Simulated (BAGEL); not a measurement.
**C2H5AlS (SMILES C=C[S][AlH2]): RI-MP2/cc-pVDZ (density fitting with qzvpp-jkfit)**

Aim: the energy change on altering one bond length of C2H5AlS at RI-MP2/cc-pVDZ (density fitting with qzvpp-jkfit), from 2 runs. 

Program for the calculation: BAGEL 1.2.2.

**1. The system as given**

C2H5AlS has 9 atoms, charge 0, and is taken as a singlet. As SMILES, `C=C[S][AlH2]`. The shape comes from GFN2-xTB, which is rough for such elements, and wasn't checked as a minimum. This is one conformer, not always the lowest.

Bond lengths: C1–C2 1.328 Å, C2–S3 1.786 Å, S3–Al4 2.197 Å, C1–H5 1.078 Å, C1–H6 1.081 Å, C2–H7 1.081 Å, Al4–H8 1.535 Å, Al4–H9 1.537 Å. Angles: C1–C2–S3 124.0°, C2–S3–Al4 81.9°, C1–C2–H7 122.1°, S3–C2–H7 113.7°, C2–C1–H5 121.1°, C2–C1–H6 121.7°, S3–Al4–H8 124.1°, S3–Al4–H9 116.7°, H5–C1–H6 117.2°, H8–Al4–H9 119.2°.

**2. The energy at RI-MP2/cc-pVDZ (density fitting with qzvpp-jkfit)**

input.json

```json
{ "bagel" : [

{
  "title" : "molecule",
  "basis" : "cc-pvdz.json",
  "df_basis" : "qzvpp-jkfit",
  "angstrom" : true,
  "geometry" : [
    { "atom" : "C", "xyz" : [      -0.516030,       1.132670,       0.559000 ] },
    { "atom" : "C", "xyz" : [       0.745170,       0.779020,       0.341030 ] },
    { "atom" : "S", "xyz" : [       1.437720,      -0.795770,       0.820380 ] },
    { "atom" : "Al", "xyz" : [      -0.031090,      -1.535760,      -0.636000 ] },
    { "atom" : "H", "xyz" : [      -0.871430,       2.115590,       0.295890 ] },
    { "atom" : "H", "xyz" : [      -1.211430,       0.473780,       1.059710 ] },
    { "atom" : "H", "xyz" : [       1.468660,       1.462100,      -0.080960 ] },
    { "atom" : "H", "xyz" : [      -1.540960,      -1.613220,      -0.371210 ] },
    { "atom" : "H", "xyz" : [       0.519400,      -2.018410,      -1.987840 ] }
  ]
},

{ "title" : "hf", "charge" : 0 },

{ "title" : "mp2", "charge" : 0, "ncore" : 12 }

]}
```

The basis set cc-pVDZ is read from a file made from the Basis Set Exchange's data (not shown).

Started as:

```sh
BAGEL_NUM_THREADS=1 BAGEL input.json > input.out
```

Log:

```text
* using 1 threads per process

  ===============================================================
  ===============================================================

  *** Geometry ***

  { "atom" : "C", "xyz" : [     -0.975155,      2.140436,      1.056357 ] },
  { "atom" : "C", "xyz" : [      1.408167,      1.472134,      0.644453 ] },
  { "atom" : "S", "xyz" : [      2.716897,     -1.503787,      1.550294 ] },
  { "atom" : "Al", "xyz" : [     -0.058752,     -2.902166,     -1.201866 ] },
  { "atom" : "H", "xyz" : [     -1.646764,      3.997886,      0.559151 ] },
  { "atom" : "H", "xyz" : [     -2.289271,      0.895314,      2.002562 ] },
  { "atom" : "H", "xyz" : [      2.775365,      2.762969,     -0.152992 ] },
  { "atom" : "H", "xyz" : [     -2.911992,     -3.048544,     -0.701485 ] },
  { "atom" : "H", "xyz" : [      0.981524,     -3.814242,     -3.756473 ] },

  Number of auxiliary basis functions:      496

  Since a DF basis is specified, we compute 2- and 3-index integrals:
    o Being stored without compression. Storage requirement is 0.031 GB

  Number of basis functions:       89
  Number of electrons      :       46

    * METHOD: MOLECULE                             0.22

  *** RHF ***

  === Nuclear Repulsion ===
   188.5558850690

      * DIIS with orbital gradients will be used.

  === RHF iteration (cc-pvdz.json) ===
      0       -717.98867200          0.01096613           0.06
      1       -718.07348446          0.00487088           0.06
      2       -718.08715818          0.00136280           0.06
      3       -718.08897146          0.00024594           0.06
      4       -718.08904763          0.00010374           0.06
      5       -718.08906889          0.00004511           0.06
      6       -718.08907155          0.00001415           0.06
      7       -718.08907178          0.00000464           0.06
      8       -718.08907181          0.00000132           0.06
      9       -718.08907181          0.00000048           0.06
     10       -718.08907181          0.00000016           0.06
     11       -718.08907181          0.00000006           0.06
     12       -718.08907181          0.00000002           0.06
     13       -718.08907181          0.00000001           0.06
    * SCF iteration converged.

    * Permanent dipole moment:
           (    0.430415,    -0.480361,     0.128147) a.u.

    * METHOD: HF                                   0.98

  *** RHF ***

  === Nuclear Repulsion ===
   188.5558850690

      * DIIS with orbital gradients will be used.

  === RHF iteration (cc-pvdz.json) ===
      0       -718.08907181          0.00000001           0.06
    * SCF iteration converged.

    * Permanent dipole moment:
           (    0.430415,    -0.480361,     0.128147) a.u.

  === DF-MP2 calculation ===

    * freezing 12 orbitals
    * 3-index integral transformation done
    * assembly done

      MP2 correlation energy:   -0.4667610846      0.03

      MP2 total energy:       -718.5558328971

    * METHOD: MP2                                  0.16

  ===============================================================
```

It took 1.5 s on 1 thread of Arm Neoverse V2, shared host; peak memory 0.13 GiB.

**3. The distorted shape, same level**

input.json

```json
{ "bagel" : [

{
  "title" : "molecule",
  "basis" : "cc-pvdz.json",
  "df_basis" : "qzvpp-jkfit",
  "angstrom" : true,
  "geometry" : [
    { "atom" : "C", "xyz" : [   -0.619927,    1.368923,    0.487087 ] },
    { "atom" : "C", "xyz" : [    0.641273,    1.015273,    0.269117 ] },
    { "atom" : "S", "xyz" : [    1.437720,   -0.795770,    0.820380 ] },
    { "atom" : "Al", "xyz" : [   -0.031090,   -1.535760,   -0.636000 ] },
    { "atom" : "H", "xyz" : [   -0.975327,    2.351843,    0.223977 ] },
    { "atom" : "H", "xyz" : [   -1.315327,    0.710033,    0.987797 ] },
    { "atom" : "H", "xyz" : [    1.364763,    1.698353,   -0.152873 ] },
    { "atom" : "H", "xyz" : [   -1.540960,   -1.613220,   -0.371210 ] },
    { "atom" : "H", "xyz" : [    0.519400,   -2.018410,   -1.987840 ] }
  ]
},
{ "title" : "hf" },
{ "title" : "mp2", "ncore" : 12 }

]}
```

The basis set cc-pVDZ is read from a file made from the Basis Set Exchange's data (not shown).

Started as:

```sh
BAGEL_NUM_THREADS=1 BAGEL input.json > input.out
```

Log:

```text
* using 1 threads per process

  ===============================================================
  ===============================================================

  *** Geometry ***

  { "atom" : "C", "xyz" : [     -1.171492,      2.586890,      0.920461 ] },
  { "atom" : "C", "xyz" : [      1.211830,      1.918588,      0.508557 ] },
  { "atom" : "S", "xyz" : [      2.716897,     -1.503787,      1.550294 ] },
  { "atom" : "Al", "xyz" : [     -0.058752,     -2.902166,     -1.201866 ] },
  { "atom" : "H", "xyz" : [     -1.843101,      4.444339,      0.423255 ] },
  { "atom" : "H", "xyz" : [     -2.485608,      1.341768,      1.866666 ] },
  { "atom" : "H", "xyz" : [      2.579028,      3.209422,     -0.288888 ] },
  { "atom" : "H", "xyz" : [     -2.911992,     -3.048544,     -0.701485 ] },
  { "atom" : "H", "xyz" : [      0.981524,     -3.814242,     -3.756473 ] },

  Number of auxiliary basis functions:      496

  Since a DF basis is specified, we compute 2- and 3-index integrals:
    o Being stored without compression. Storage requirement is 0.031 GB

  Number of basis functions:       89
  Number of electrons      :       46

    * METHOD: MOLECULE                             0.22

  *** RHF ***

  === Nuclear Repulsion ===
   180.3872085125

      * DIIS with orbital gradients will be used.

  === RHF iteration (cc-pvdz.json) ===
      0       -717.98172616          0.01025425           0.06
      1       -718.06077290          0.00408632           0.06
      2       -718.07104087          0.00135007           0.06
      3       -718.07264010          0.00028644           0.06
      4       -718.07271236          0.00010620           0.06
      5       -718.07273262          0.00004791           0.06
      6       -718.07273555          0.00001613           0.06
      7       -718.07273592          0.00000412           0.06
      8       -718.07273594          0.00000095           0.06
      9       -718.07273594          0.00000046           0.06
     10       -718.07273595          0.00000020           0.06
     11       -718.07273595          0.00000009           0.06
     12       -718.07273595          0.00000004           0.06
     13       -718.07273595          0.00000002           0.06
     14       -718.07273595          0.00000001           0.06
    * SCF iteration converged.

    * Permanent dipole moment:
           (    0.521184,    -0.558626,     0.163685) a.u.

    * METHOD: HF                                   1.05

  *** RHF ***

  === Nuclear Repulsion ===
   180.3872085125

      * DIIS with orbital gradients will be used.

  === RHF iteration (cc-pvdz.json) ===
      0       -718.07273595          0.00000000           0.06
    * SCF iteration converged.

    * Permanent dipole moment:
           (    0.521184,    -0.558626,     0.163685) a.u.

  === DF-MP2 calculation ===

    * freezing 12 orbitals
    * 3-index integral transformation done
    * assembly done

      MP2 correlation energy:   -0.4675844396      0.03

      MP2 total energy:       -718.5403203849

    * METHOD: MP2                                  0.16

  ===============================================================
```

Wall time 1.6 s (1 thread of Arm Neoverse V2, shared host); peak memory 0.13 GiB.

**4. What came out**

At RI-MP2/cc-pVDZ (density fitting with qzvpp-jkfit), 12 core orbitals frozen:

| quantity | value |
| --- | --- |
| first shape: total energy | -718.55583 Eh |
| first shape: correlation energy (12 core orbitals frozen) | -466.8 mEh |
| distorted shape: total energy | -718.54032 Eh |
| distorted shape: correlation energy (12 core orbitals frozen) | -467.6 mEh |
| energy change with the C2–S3 bond stretched from 1.786 to 2.054 Å | 0.422 eV |

With the C2–S3 bond stretched from 1.786 to 2.054 Å the energy rises by 0.42 eV (40.7 kJ/mol). The first shape isn't relaxed at this level, so the change isn't measured from a minimum.
